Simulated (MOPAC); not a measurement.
# [MoS3O]2− ([MoOS3]2-) at AM1

Aim: the electrostatic solvation energy at fixed shape (COSMO, methanol) of [MoS3O]2− ([MoOS3]2-) at AM1, from 2 runs. 

The calculation is run with MOPAC 23.2.5.

9 further runs of the same task are left out: 3 that didn't finish, 6 set aside as unsound or not needed.

### Step 1. The system as given

[MoS3O]2−: 5 atoms, total charge -2, spin state singlet. SMILES: `[O]=[Mo-2](=[S])(=[S])=[S]`. Geometry: a GFN2-xTB relaxation, a rough one for these elements and not checked as a minimum.

Bond lengths: Mo1–O2 1.677 Å, Mo1–S3 2.194 Å, Mo1–S4 2.194 Å, Mo1–S5 2.194 Å. Angles: O2–Mo1–S3 110.9°, O2–Mo1–S4 110.8°, O2–Mo1–S5 110.9°, S3–Mo1–S4 108.0°, S3–Mo1–S5 108.0°, S4–Mo1–S5 108.0°.

### Step 2. Energy and gradient at AM1

Contents of run.mop:

```
AM1 DISP GRADIENTS 1SCF BONDS CHARGE=-2 THREADS=1 AUX(PRECISION=6)


Mo 0.000640 1 -0.001390 1 0.133940 1
O 0.008930 1 -0.015070 1 1.810650 1
S 2.046930 1 0.010020 1 -0.657810 1
S -1.032430 1 1.778510 1 -0.627270 1
S -1.024070 1 -1.772080 1 -0.659510 1
```

On the command line:

```sh
mopac run.mop
```

run.out:

```text
MOPAC v23.2.5
AM1 CALCULATION RESULTS

 *  AM1        - The AM1 Hamiltonian to be used
 *
 *
 *
 *                 CHARGE ON SYSTEM = -2
 *
 *
 *
 *  1SCF       - DO 1 SCF AND THEN STOP
 *  THREADS=1  - MULTI-THREADING NOT USED
 *  AUX        - OUTPUT AUXILIARY INFORMATION
 *  GRADIENTS  - ALL GRADIENTS TO BE PRINTED
 *  DISP       - PRINT DISPERSION AND HYDROGEN BOND ENERGIES
 *  BONDS      - FINAL BOND-ORDER MATRIX TO BE PRINTED
AM1 DISP GRADIENTS 1SCF BONDS CHARGE=-2 THREADS=1 AUX(PRECISION=6)

   ATOM   CHEMICAL          X               Y               Z
  NUMBER   SYMBOL      (ANGSTROMS)     (ANGSTROMS)     (ANGSTROMS)

     1      Mo          0.00064000  *  -0.00139000  *   0.13394000  *
     2       O          0.00893000  *  -0.01507000  *   1.81065000  *
     3       S          2.04693000  *   0.01002000  *  -0.65781000  *
     4       S         -1.03243000  *   1.77851000  *  -0.62727000  *
     5       S         -1.02407000  *  -1.77208000  *  -0.65951000  *

          CARTESIAN COORDINATES

    NO.       ATOM           X           Y           Z

     1        Mo          0.0006     -0.0014      0.1339
     2         O          0.0089     -0.0151      1.8107
     3         S          2.0469      0.0100     -0.6578
     4         S         -1.0324      1.7785     -0.6273
     5         S         -1.0241     -1.7721     -0.6595

           Empirical Formula: O Mo S3  =     5 atoms

      MOLECULAR POINT GROUP   :   C3v

      RHF CALCULATION, NO. OF DOUBLY OCCUPIED LEVELS = 16

 -------------------------------------------------------------------------------
 AM1 DISP GRADIENTS 1SCF BONDS CHARGE=-2 THREADS=1 AUX(PRECISION=6)

     1SCF WAS SPECIFIED, SO BFGS WAS NOT USED
     SCF FIELD WAS ACHIEVED

                              AM1 CALCULATION

          FINAL HEAT OF FORMATION =       -131.98269 KCAL/MOL =    -552.21558 KJ/MOL

          TOTAL ENERGY            =     -25427.70531 KCAL/MOL = ELECTRONIC ENERGY + CORE-CORE REPULSION
          ENERGY OF ATOMS         =      25295.72262 KCAL/MOL
                              SUM =       -131.98269 KCAL/MOL
          DISPERSION ENERGY       =          0.00000 KCAL/MOL
                              SUM =       -131.98269 KCAL/MOL = FINAL HEAT OF FORMATION

          TOTAL ENERGY            =      -1102.64966 EV
          ELECTRONIC ENERGY       =      -2862.15538 EV
          CORE-CORE REPULSION     =       1759.50572 EV
          COSMO AREA              =        148.32 SQUARE ANGSTROMS
          COSMO VOLUME            =        146.91 CUBIC ANGSTROMS

          GRADIENT NORM           =         49.39864          =       22.09174 PER ATOM
          IONIZATION POTENTIAL    =          0.765170 EV
          HOMO LUMO ENERGIES (EV) =         -0.765  7.556
          NO. OF FILLED LEVELS    =         16
          MOLECULAR WEIGHT        =        208.1194         POINT GROUP:  C3v

          MOLECULAR DIMENSIONS (Angstroms)

            Atom       Atom       Distance
            S     4    S     3     3.55119
            S     5    O     2     3.20248
            S     3    O     2     2.36096

          SCF CALCULATIONS        =          1

          WALL-CLOCK TIME         =      0.016 SECONDS
          COMPUTATION TIME        =      0.013 SECONDS

          LARGEST ATOMIC GRADIENTS

          Atom     Label                     Cartesian Gradients           Cartesian Coordinates       |Gradient|
                                           X          Y          Z        X          Y          Z

             2       O                   0.158     -0.100     26.484    0.00893   -0.01507    1.81065     26.484
             5       S                  -6.914    -11.761    -15.908   -1.02407   -1.77208   -0.65951     20.957
             4       S                  -6.978     12.013    -15.562   -1.03243    1.77851   -0.62727     20.861
             3       S                  13.593      0.147    -15.770    2.04693    0.01002   -0.65781     20.820
             1      Mo                   0.141     -0.298     20.756    0.00064   -0.00139    0.13394     20.759

       FINAL  POINT  AND  DERIVATIVES

   PARAMETER     ATOM    TYPE            VALUE        GRADIENT
      1          1 Mo    CARTESIAN X     0.000640      0.140974  KCAL/ANGSTROM
      2          1 Mo    CARTESIAN Y    -0.001390     -0.297732  KCAL/ANGSTROM
      3          1 Mo    CARTESIAN Z     0.133940     20.756476  KCAL/ANGSTROM
      4          2  O    CARTESIAN X     0.008930      0.158452  KCAL/ANGSTROM
      5          2  O    CARTESIAN Y    -0.015070     -0.100484  KCAL/ANGSTROM
      6          2  O    CARTESIAN Z     1.810650     26.483605  KCAL/ANGSTROM
      7          3  S    CARTESIAN X     2.046930     13.593366  KCAL/ANGSTROM
      8          3  S    CARTESIAN Y     0.010020      0.146523  KCAL/ANGSTROM
      9          3  S    CARTESIAN Z    -0.657810    -15.769540  KCAL/ANGSTROM
     10          4  S    CARTESIAN X    -1.032430     -6.978395  KCAL/ANGSTROM
     11          4  S    CARTESIAN Y     1.778510     12.012683  KCAL/ANGSTROM
     12          4  S    CARTESIAN Z    -0.627270    -15.562063  KCAL/ANGSTROM
     13          5  S    CARTESIAN X    -1.024070     -6.914396  KCAL/ANGSTROM
     14          5  S    CARTESIAN Y    -1.772080    -11.760990  KCAL/ANGSTROM
     15          5  S    CARTESIAN Z    -0.659510    -15.908478  KCAL/ANGSTROM

   ATOM   CHEMICAL          X               Y               Z
  NUMBER   SYMBOL      (ANGSTROMS)     (ANGSTROMS)     (ANGSTROMS)

     1      Mo          0.00064000  *  -0.00139000  *   0.13394000  *
     2       O          0.00893000  *  -0.01507000  *   1.81065000  *
     3       S          2.04693000  *   0.01002000  *  -0.65781000  *
     4       S         -1.03243000  *   1.77851000  *  -0.62727000  *
     5       S         -1.02407000  *  -1.77208000  *  -0.65951000  *

                             CARTESIAN COORDINATES

   1   Mo        0.000640000    -0.001390000     0.133940000
   2    O        0.008930000    -0.015070000     1.810650000
   3    S        2.046930000     0.010020000    -0.657810000
   4    S       -1.032430000     1.778510000    -0.627270000
   5    S       -1.024070000    -1.772080000    -0.659510000

           Empirical Formula: O Mo S3  =     5 atoms

      MOLECULAR POINT GROUP   :   C3v

                  EIGENVALUES
 -27.72036 -11.69226  -9.37188  -9.37135  -7.86100  -6.79280  -6.79188  -4.70445
  -3.90827  -3.90803  -2.97708  -2.97700  -2.51028  -1.26758  -1.26716  -0.76517
   7.55622   7.55823   8.81950   8.82127   9.78580  11.57767  23.68521  23.68539
  24.79726

              NET ATOMIC CHARGES AND DIPOLE CONTRIBUTIONS

  ATOM NO.   TYPE          CHARGE      No. of ELECS.   s-Pop       p-Pop       d-Pop
    1         Mo           1.287017        4.7130     0.73508     0.36355     3.61436
    2          O          -0.591945        6.5919     1.89451     4.69743
    3          S          -0.898276        6.8983     1.93733     4.96095
    4          S          -0.898235        6.8982     1.93734     4.96089
    5          S          -0.898561        6.8986     1.93735     4.96121
 DIPOLE           X         Y         Z       TOTAL
 POINT-CHG.     0.016    -0.027     3.123     3.124
 HYBRID         0.003    -0.006     0.569     0.569
 SUM            0.019    -0.033     3.692     3.692

          ATOMIC ORBITAL ELECTRON POPULATIONS

     Atom    s        px        py        pz      x^2-y^2     xz        z^2       yz        xy
    1 Mo   0.73508   0.12432   0.12432   0.11491   0.75290   0.68882   0.73084   0.68787   0.75392
    2  O   1.89451   1.62918   1.62916   1.43909
    3  S   1.93733   1.48246   1.72206   1.75642
    4  S   1.93734   1.66047   1.53944   1.76098
    5  S   1.93735   1.66175   1.54340   1.75606

          BONDING CONTRIBUTION OF EACH M.O.

  0.6222  1.2895  0.8418  0.8418  1.2629  1.2008  1.2002  0.4574  1.0908  1.0905
  0.7889  0.7890  0.5156  0.4340  0.4339  0.5558 -2.0578 -2.0577 -2.0495 -2.0496
 -2.0247 -1.8661 -0.4358 -0.4358 -0.4380

            (VALENCIES)   BOND ORDERS

     1 Mo     (6.202)     2  O 1.897     3  S 1.435     4  S 1.435     5  S 1.435

     2  O     (2.147)     1 Mo 1.897     3  S 0.083     5  S 0.083     4  S 0.083

     3  S     (1.688)     1 Mo 1.435     4  S 0.085     5  S 0.085     2  O 0.083

     4  S     (1.688)     1 Mo 1.435     3  S 0.085     5  S 0.085     2  O 0.083

     5  S     (1.688)     1 Mo 1.435     3  S 0.085     4  S 0.085     2  O 0.083

 *                    *
 * JOB ENDED NORMALLY *
 *                    *

 TOTAL JOB TIME:             0.02 SECONDS

 == MOPAC DONE ==
```

It took 0.04 s on 1 thread of Arm Neoverse N1, shared host.

### Step 3. The energy at AM1 (COSMO methanol)

Contents of run.mop:

```
EPS=32.6 PL 1SCF CHARGE=-2 PRECISE AM1 THREADS=1 AUX(PRECISION=6)
AM1 energy
[O]=[Mo-2](=[S])(=[S])=[S]
Mo    0.000000  0    0.000000  0    0.000000  0   0   0   0
O     1.676786  1    0.000000  0    0.000000  0   1   0   0
S     2.194152  1  110.870740  1    0.000000  0   1   2   0
S     2.194247  1  110.845030  1 -119.987880  1   1   2   3
S     2.194296  1  110.934800  1 -119.998840  1   1   2   4
```

On the command line:

```sh
mopac run.mop
```

run.out:

```text
MOPAC v23.2.5
AM1 CALCULATION RESULTS

 *  AM1        - The AM1 Hamiltonian to be used
 *
 *
 *
 *                 CHARGE ON SYSTEM = -2
 *
 *
 *
 *  EPS=32.6   - USE COSMO IMPLICIT SOLVATION MODEL
 *  PRECISE    - TIGHTER CRITERIA TO BE USED
 *  1SCF       - DO 1 SCF AND THEN STOP
 *  THREADS=1  - MULTI-THREADING NOT USED
 *  AUX        - OUTPUT AUXILIARY INFORMATION
 *  PL         - MONITOR CONVERGENCE IN DENSITY MATRIX
EPS=32.6 PL 1SCF CHARGE=-2 PRECISE AM1 THREADS=1 AUX(PRECISION=6)
 AM1 energy
 [O]=[Mo-2](=[S])(=[S])=[S]
  ATOM    CHEMICAL      BOND LENGTH      BOND ANGLE     TWIST ANGLE
 NUMBER    SYMBOL       (ANGSTROMS)      (DEGREES)       (DEGREES)
   (I)                     NA:I           NB:NA:I       NC:NB:NA:I       NA    NB    NC
     1      Mo          0.00000000       0.0000000       0.0000000        0     0     0
     2       O          1.67678600  *    0.0000000       0.0000000        1     0     0
     3       S          2.19415200  *  110.8707400  *    0.0000000        1     2     0
     4       S          2.19424700  *  110.8450300  * -119.9878800  *     1     2     3
     5       S          2.19429600  *  110.9348000  * -119.9988400  *     1     2     4

          CARTESIAN COORDINATES

    NO.       ATOM           X           Y           Z

     1        Mo          0.0000      0.0000      0.0000
     2         O          1.6768      0.0000      0.0000
     3         S         -0.7817      2.0502      0.0000
     4         S         -0.7808     -1.0249      1.7761
     5         S         -0.7840     -1.0251     -1.7746

           Empirical Formula: O Mo S3  =     5 atoms

      MOLECULAR POINT GROUP   :   C3v

      RHF CALCULATION, NO. OF DOUBLY OCCUPIED LEVELS = 16

 ITERATION   1 PLS= 0.100E+01 0.000E+00 ENERGY     2264.262626 DELTAE 2164.2626260
 ITERATION   2 PLS= 0.116E+01 0.000E+00 ENERGY      276.065463 DELTAE-1988.1971627
 ITERATION   3 PLS= 0.240E+00 0.000E+00 ENERGY      -17.512938 DELTAE -293.5784011
 ITERATION   4 PLS= 0.165E+00 0.000E+00 ENERGY     -361.666786 DELTAE -344.1538484
 ITERATION   5 PLS= 0.784E-01 0.000E+00 ENERGY     -103.195992 DELTAE  258.4707944
 ITERATION   6 PLS= 0.553E-01 0.000E+00 ENERGY     -126.355280 DELTAE  -23.1592884
 ITERATION   7 PLS= 0.187E-01 0.000E+00 ENERGY     -132.819282 DELTAE   -6.4640020
 ITERATION   8 PLS= 0.110E-01 0.000E+00 ENERGY     -131.952068 DELTAE    0.8672138
 ITERATION   9 PLS= 0.362E-02 0.000E+00 ENERGY     -131.976234 DELTAE   -0.0241651
 ITERATION  10 PLS= 0.258E-02 0.000E+00 ENERGY     -131.987222 DELTAE   -0.0109879
 ITERATION  11 PLS= 0.803E-03 0.000E+00 ENERGY     -131.982621 DELTAE    0.0046007
 ITERATION  12 PLS= 0.480E-03 0.000E+00 ENERGY     -131.982699 DELTAE   -0.0000782
 ITERATION  13 PLS= 0.234E-03 0.000E+00 ENERGY     -131.982721 DELTAE   -0.0000223
 ITERATION  14 PLS= 0.245E-03 0.000E+00 ENERGY     -131.982722 DELTAE   -0.0000011
 ITERATION  15 PLS= 0.121E-03 0.000E+00 ENERGY     -131.982728 DELTAE   -0.0000059
 ITERATION  16 PLS= 0.718E-04 0.000E+00 ENERGY     -131.982730 DELTAE   -0.0000014
 ITERATION  17 PLS= 0.693E-04 0.000E+00 ENERGY     -131.982730 DELTAE   -0.0000002
 ITERATION   1 PLS= 0.402E-04 0.000E+00 ENERGY     -322.106445 DELTAE -422.1064453
 ITERATION   2 PLS= 0.165E-01 0.000E+00 ENERGY     -322.507157 DELTAE   -0.4007113
 ITERATION   3 PLS= 0.378E-02 0.000E+00 ENERGY     -322.530553 DELTAE   -0.0233966
 ITERATION   4 PLS= 0.127E-02 0.000E+00 ENERGY     -322.535670 DELTAE   -0.0051163
 ITERATION   5 PLS= 0.238E-03 0.000E+00 ENERGY     -322.534089 DELTAE    0.0015809
 ITERATION   6 PLS= 0.196E-03 0.000E+00 ENERGY     -322.534114 DELTAE   -0.0000256
 ITERATION   7 PLS= 0.624E-04 0.000E+00 ENERGY     -322.534127 DELTAE   -0.0000124
 ITERATION   8 PLS= 0.473E-04 0.000E+00 ENERGY     -322.534123 DELTAE    0.0000031

 -------------------------------------------------------------------------------
 EPS=32.6 PL 1SCF CHARGE=-2 PRECISE AM1 THREADS=1 AUX(PRECISION=6)
 AM1 energy
 [O]=[Mo-2](=[S])(=[S])=[S]

     1SCF WAS SPECIFIED, SO BFGS WAS NOT USED
     SCF FIELD WAS ACHIEVED

                              AM1 CALCULATION

          FINAL HEAT OF FORMATION =       -322.53412 KCAL/MOL =   -1349.48277 KJ/MOL
          VAN DER WAALS AREA      =        148.32 SQUARE ANGSTROMS

          DIELECTRIC ENERGY       =         -8.29000 EV
          COSMO AREA              =        148.32 SQUARE ANGSTROMS
          COSMO VOLUME            =        146.91 CUBIC ANGSTROMS

          IONIZATION POTENTIAL    =          9.031769 EV
          HOMO LUMO ENERGIES (EV) =         -9.032 -0.593
          NO. OF FILLED LEVELS    =         16
          MOLECULAR WEIGHT        =        208.1194         POINT GROUP:  C3v

          MOLECULAR DIMENSIONS (Angstroms)

            Atom       Atom       Distance
            S     4    S     3     3.55119
            S     5    O     2     3.20248
            S     3    O     2     2.36096

          SCF CALCULATIONS        =          2

          WALL-CLOCK TIME         =      0.016 SECONDS
          COMPUTATION TIME        =      0.016 SECONDS

  ATOM    CHEMICAL      BOND LENGTH      BOND ANGLE     TWIST ANGLE
 NUMBER    SYMBOL       (ANGSTROMS)      (DEGREES)       (DEGREES)
   (I)                     NA:I           NB:NA:I       NC:NB:NA:I       NA    NB    NC
     1      Mo          0.00000000       0.0000000       0.0000000        0     0     0
     2       O          1.67678600  *    0.0000000       0.0000000        1     0     0
     3       S          2.19415200  *  110.8707400  *    0.0000000        1     2     0
     4       S          2.19424700  *  110.8450300  * -119.9878800  *     1     2     3
     5       S          2.19429600  *  110.9348000  * -119.9988400  *     1     2     4

                             CARTESIAN COORDINATES

   1   Mo        0.000000000     0.000000000     0.000000000
   2    O        1.676786000     0.000000000     0.000000000
   3    S       -0.781690501     2.050186079     0.000000000
   4    S       -0.780804259    -1.024937024     1.776110555
   5    S       -0.784033690    -1.025134010    -1.774634151

           Empirical Formula: O Mo S3  =     5 atoms

      MOLECULAR POINT GROUP   :   C3v

                  EIGENVALUES
 -35.76189 -19.89858 -17.59211 -17.58898 -15.90337 -14.84944 -14.84907 -12.92441
 -12.11647 -12.11538 -11.17259 -11.17187 -10.74869  -9.51546  -9.50904  -9.03177
  -0.59271  -0.59091   0.66371   0.66572   1.66007   3.43044  15.61040  15.62337
  16.66876

              NET ATOMIC CHARGES AND DIPOLE CONTRIBUTIONS

  ATOM NO.   TYPE          CHARGE      No. of ELECS.   s-Pop       p-Pop       d-Pop
    1         Mo           1.308883        4.6911     0.73010     0.36026     3.60075
    2          O          -0.533559        6.5336     1.89494     4.63861
    3          S          -0.924597        6.9246     1.93798     4.98662
    4          S          -0.926269        6.9263     1.93798     4.98829
    5          S          -0.924458        6.9245     1.93797     4.98648
 DIPOLE           X         Y         Z       TOTAL
 POINT-CHG.     3.895     0.007    -0.020     3.895
 HYBRID         0.554    -0.002    -0.000     0.554
 SUM            4.450     0.005    -0.020     4.450

          ATOMIC ORBITAL ELECTRON POPULATIONS

     Atom    s        px        py        pz      x^2-y^2     xz        z^2       yz        xy
    1 Mo   0.73010   0.11391   0.12312   0.12323   0.73807   0.69257   0.73839   0.73908   0.69264
    2  O   1.89494   1.42549   1.60661   1.60652
    3  S   1.93798   1.76502   1.49046   1.73114
    4  S   1.93798   1.76577   1.67152   1.55100
    5  S   1.93797   1.76456   1.67077   1.55115

 *                    *
 * JOB ENDED NORMALLY *
 *                    *

 TOTAL JOB TIME:             0.02 SECONDS

 == MOPAC DONE ==
```

Wall time 0.04 s (1 thread of Arm Neoverse N1, shared host).

### Step 4. Summary of results

Level: AM1.

| quantity | value |
| --- | --- |
| gas phase: total energy | -40.52163 Eh |
| gas phase: HOMO energy | -0.77 eV |
| gas phase: LUMO energy | 7.56 eV |
| gas phase: HOMO–LUMO gap | 8.32 eV |
| gas phase: heat of formation at this unrelaxed shape | -132.0 kcal/mol |
| gas phase: largest force on an atom | 1.148 eV/Å |
| COSMO, methanol: HOMO energy | -9.03 eV |
| COSMO, methanol: LUMO energy | -0.59 eV |
| COSMO, methanol: HOMO–LUMO gap | 8.44 eV |
| COSMO, methanol: heat of formation | -322.5 kcal/mol |
| energy change from gas to solvent at fixed shape | -8.263 eV |

The solvent model (COSMO, methanol) lowers the energy by 8.26 eV (−191 kcal/mol) at the same shape. It holds the electrostatic part alone, without cavity or dispersion terms. The largest force (gas phase) is 1.15 eV/Å: the shape isn't a stationary point for this species at this level.
